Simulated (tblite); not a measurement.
# C3H4F2 (SMILES F/C=C/CF) at GFN2-xTB

Aim: the electronic atomisation energy of C3H4F2 at GFN2-xTB, from 4 runs. The job is set up through a Python script.

The calculation is run with tblite 0.8.0.

13 further runs of the same task are left out: 13 set aside as unsound or not needed.

## (1) The molecule

C3H4F2: 9 atoms, total charge 0, spin state singlet. As SMILES, `F/C=C/CF`. The shape is that of a PBE0-D4/def2-TZVP optimisation. This is one conformer, not always the lowest.

Bond lengths: F1–C2 1.332 Å, C2–C3 1.320 Å, C3–C4 1.482 Å, C4–F5 1.388 Å, C2–H6 1.085 Å, C3–H7 1.085 Å, C4–H8 1.094 Å, C4–H9 1.094 Å. Some angles: F1–C2–C3 122.5°, C2–C3–C4 121.0°, C3–C4–F5 110.6°, F1–C2–H6 112.4°, C3–C2–H6 125.1°, C2–C3–H7 120.0°, C4–C3–H7 118.9°, C3–C4–H8 111.2°, C3–C4–H9 111.3°, F5–C4–H8 107.9°.

## (2) Energy and gradient at GFN2-xTB

File geom.xyz:

```xyz
9

F     -2.209900    -0.026000     1.314000
C     -1.254900    -0.268300     0.418300
C     -0.069300     0.309000     0.473200
C      0.980100    -0.003600    -0.525800
F      1.279200     1.118700    -1.286000
H     -1.566100    -0.985700    -0.334400
H      0.150200     1.024100     1.258600
H      0.654400    -0.794800    -1.207600
H      1.910300    -0.315800    -0.041200
```

File job.py:

```python
import json
import numpy as np
from tblite.interface import Calculator
from tblite.interface import symbols_to_numbers

symbols = list(map(str, np.loadtxt("geom.xyz", skiprows=2, usecols=0, dtype=str, ndmin=1)))
numbers = np.array(symbols_to_numbers(symbols))
positions = np.loadtxt("geom.xyz", skiprows=2, usecols=(1, 2, 3), ndmin=2) / 0.52917721

xtb = Calculator("GFN2-xTB", numbers, positions, charge=0, uhf=0)
xtb.set("verbosity", 0)
xtb.set("accuracy", 0.1)
xtb.add("spin-polarization", 1.0)
wfn = xtb.singlepoint()

print(f"E(total): {wfn.get('energy'):.8f} Eh")
eps = np.atleast_2d(wfn.get("orbital-energies")) * 27.211386
occ = np.atleast_2d(wfn.get("orbital-occupations"))
filled = occ.sum(axis=0) if eps.shape[0] == 1 else occ[0]
homo = np.nonzero(filled > 0.5)[0].max()
print("  MO   occupation   energy/eV")
for i in range(max(0, homo - 4), min(eps.shape[1], homo + 5)):
    print(f"{i + 1:4d} {filled[i]:10.4f} {eps[0, i]:12.4f}")
mu = wfn.get("dipole") * 2.541746
print(f"|mu|: {np.linalg.norm(mu):.4f} D, components " + " ".join(f"{c:.4f}" for c in mu))
q = wfn.get("charges")
g = wfn.get("gradient")
print("atom     charge      dE/dx        dE/dy        dE/dz   (Eh/bohr)")
for i, s in enumerate(symbols):
    print(f"{s:<2}{i + 1:<3} {q[i]:9.4f} {g[i, 0]:12.7f} {g[i, 1]:12.7f} {g[i, 2]:12.7f}")
print(f"gradient norm {np.linalg.norm(g):.6f} Eh/bohr")
out = {k: np.asarray(wfn.get(k)).tolist() for k in ("energy", "gradient", "charges", "dipole", "orbital-energies", "orbital-occupations")}
out.update(symbols=symbols, positions=(positions * 0.529177210903).tolist())
json.dump(out, open("results.json", "w"))
```

Started as:

```console
$ python job.py
```

The log of the run:

```text
E(total): -17.88944939 Eh
  MO   occupation   energy/eV
  11     1.0000     -14.0580
  12     1.0000     -13.0406
  13     1.0000     -12.7556
  14     1.0000     -12.6427
  15     1.0000     -11.9011
  16     0.0000      -6.7133
  17     0.0000       0.7292
  18     0.0000       1.5731
  19     0.0000       2.2596
|mu|: 2.2961 D, components 0.8006 -2.1451 0.1729
atom     charge      dE/dx        dE/dy        dE/dz   (Eh/bohr)
F 1     -0.1971    0.0022208   -0.0004742   -0.0021537
C 2      0.1270   -0.0005572    0.0012658    0.0037446
C 3     -0.0620    0.0048200   -0.0007437   -0.0061977
C 4      0.1062   -0.0049573   -0.0024496    0.0041073
F 5     -0.2478    0.0006932    0.0066983   -0.0032496
H 6      0.0614    0.0001707   -0.0011792   -0.0021681
H 7      0.0857   -0.0006786    0.0014366    0.0035673
H 8      0.0585    0.0003978   -0.0022447    0.0027093
H 9      0.0681   -0.0021094   -0.0023091   -0.0003594
gradient norm 0.015333 Eh/bohr
```

Run time: 0.41 s. Hardware: 1 thread of Intel Xeon at 2.50GHz (Skylake/Cascade Lake), shared host.

## (3) The C atom: a single-point energy at GFN2-xTB

File job.py:

```python
import json
import numpy as np
from tblite.interface import Calculator

symbols = ["C"]
numbers = np.array([6])
positions = np.array([  # bohr
    [0.000000, 0.000000, 0.000000],
])

xtb = Calculator("GFN2-xTB", numbers, positions, charge=0, uhf=2)
xtb.set("verbosity", 0)
xtb.set("accuracy", 0.1)
xtb.add("spin-polarization", 1.0)
wfn = xtb.singlepoint()

print(f"Total energy: {wfn.get('energy') * 2625.4996:.8f} kJ/mol")
eps = np.atleast_2d(wfn.get("orbital-energies")) * 27.211386
occ = np.atleast_2d(wfn.get("orbital-occupations"))
filled = occ.sum(axis=0) if eps.shape[0] == 1 else occ[0]
homo = np.nonzero(filled > 0.5)[0].max()
print("  MO   occupation   energy/eV")
for i in range(max(0, homo - 4), min(eps.shape[1], homo + 5)):
    print(f"{i + 1:4d} {filled[i]:10.4f} {eps[0, i]:12.4f}")
mu = wfn.get("dipole") * 2.541746
print(f"dipole: {np.linalg.norm(mu):.4f} D, components " + " ".join(f"{c:.4f}" for c in mu))
q = wfn.get("charges")
print("Charges:", " ".join(f"{s}{i + 1}={c:+.4f}" for i, (s, c) in enumerate(zip(symbols, q))))
out = {k: np.asarray(wfn.get(k)).tolist() for k in ("energy", "gradient", "charges", "dipole", "orbital-energies", "orbital-occupations")}
out.update(symbols=symbols, positions=(positions * 0.529177210903).tolist())
json.dump(out, open("results.json", "w"))
```

Run the same way, it converges to -1.83865 Eh (log not shown).

## (4) The F atom: a single-point energy at GFN2-xTB

File calc.py:

```python
# GFN2-xTB single point
import json
import numpy as np
from tblite.interface import Calculator
from tblite.interface import symbols_to_numbers

geometry = """
F      0.000000     0.000000     0.000000
"""
lines = [l.split() for l in geometry.strip().splitlines()]
symbols = [l[0] for l in lines]
numbers = np.array(symbols_to_numbers(symbols))
positions = np.array([l[1:4] for l in lines], float) / 0.529177210903

calc = Calculator("GFN2-xTB", numbers, positions, charge=0, uhf=1)
calc.set("verbosity", 0)
calc.set("accuracy", 0.1)
calc.add("spin-polarization", 1.0)
wfn = calc.singlepoint()

print(f"total energy: {wfn.get('energy'):.8f} Eh")
eps = np.atleast_2d(wfn.get("orbital-energies")) * 27.211386
occ = np.atleast_2d(wfn.get("orbital-occupations"))
filled = occ.sum(axis=0) if eps.shape[0] == 1 else occ[0]
homo = np.nonzero(filled > 0.5)[0].max()
print(f"HOMO {eps[0, homo]:.4f} eV")
if homo + 1 < eps.shape[1]:
    print(f"LUMO {eps[0, homo + 1]:.4f} eV, gap {eps[0, homo + 1] - eps[0, homo]:.4f} eV")
mu = wfn.get("dipole") * 2.541746
print(f"dipole: {np.linalg.norm(mu):.4f} D, components " + " ".join(f"{c:.4f}" for c in mu))
q = wfn.get("charges")
print("Charges:", " ".join(f"{s}{i + 1}={c:+.4f}" for i, (s, c) in enumerate(zip(symbols, q))))
out = {k: np.asarray(wfn.get(k)).tolist() for k in ("energy", "gradient", "charges", "dipole", "orbital-energies", "orbital-occupations")}
out.update(symbols=symbols, positions=(positions * 0.529177210903).tolist())
json.dump(out, open("results.json", "w"))
```

Run the same way, it converges to -4.63430 Eh (log not shown).

## (5) The H atom: a single-point energy at GFN2-xTB

File start.xyz:

```xyz
1

H      0.000000     0.000000     0.000000
```

File run.py:

```python
import json
import numpy as np
from tblite.interface import Calculator
from tblite.interface import symbols_to_numbers

symbols = list(map(str, np.loadtxt("start.xyz", skiprows=2, usecols=0, dtype=str, ndmin=1)))
numbers = np.array(symbols_to_numbers(symbols))
positions = np.loadtxt("start.xyz", skiprows=2, usecols=(1, 2, 3), ndmin=2) / 0.52917721

xtb = Calculator("GFN2-xTB", numbers, positions, charge=0, uhf=1)
xtb.set("accuracy", 0.1)
xtb.add("spin-polarization", 1.0)
sp = xtb.singlepoint()

print(f"Energy: {sp.get('energy') * 27.211386:.8f} eV")
eps = np.atleast_2d(sp.get("orbital-energies")) * 27.211386
occ = np.atleast_2d(sp.get("orbital-occupations"))
filled = occ.sum(axis=0) if eps.shape[0] == 1 else occ[0]
homo = np.nonzero(filled > 0.5)[0].max()
print("  MO   occupation   energy/eV")
for i in range(max(0, homo - 4), min(eps.shape[1], homo + 5)):
    print(f"{i + 1:4d} {filled[i]:10.4f} {eps[0, i]:12.4f}")
mu = sp.get("dipole") * 2.541746
print(f"dipole: {np.linalg.norm(mu):.4f} D, components " + " ".join(f"{c:.4f}" for c in mu))
q = sp.get("charges")
print("Charges:", " ".join(f"{s}{i + 1}={c:+.4f}" for i, (s, c) in enumerate(zip(symbols, q))))
out = {k: np.asarray(sp.get(k)).tolist() for k in ("energy", "gradient", "charges", "dipole", "orbital-energies", "orbital-occupations")}
out.update(symbols=symbols, positions=(positions * 0.529177210903).tolist())
json.dump(out, open("results.json", "w"))
```

Run the same way, it converges to -0.42930 Eh (log not shown).

## (6) What came out

At GFN2-xTB:

| quantity | value |
| --- | --- |
| molecule: total energy | -17.88945 Eh |
| molecule: dipole moment | 2.30 D |
| molecule: HOMO energy | -11.90 eV |
| molecule: LUMO energy | -6.71 eV |
| molecule: HOMO–LUMO gap | 5.19 eV |
| molecule: largest force on an atom | 0.406 eV/Å |
| C atom: total energy | -1.83865 Eh |
| C atom: dipole moment | 0.00 D |
| C atom: HOMO energy (as the program lists it) | -14.11 eV |
| C atom: largest force on an atom | 0.000 eV/Å |
| F atom: total energy | -4.63430 Eh |
| F atom: dipole moment | 0.00 D |
| F atom: HOMO energy (as the program lists it) | -16.56 eV |
| F atom: largest force on an atom | 0.000 eV/Å |
| H atom: total energy | -0.42930 Eh |
| H atom: dipole moment | 0.00 D |
| H atom: HOMO energy (as the program lists it) | -12.66 eV |
| H atom: largest force on an atom | 0.000 eV/Å |
| electronic atomisation energy | 37.762 eV |

**Reading.** Taking the molecule apart into free atoms costs 37.76 eV (3643 kJ/mol), before zero-point energy and without spin-orbit coupling. The largest force (molecule) is 0.41 eV/Å: the shape isn't a stationary point for this species at this level. Tight-binding and semi-empirical models aren't fitted to free atoms, so this value can be far from the true one. Mulliken charges (molecule) run from -0.25 on F5 to +0.13 on C2.
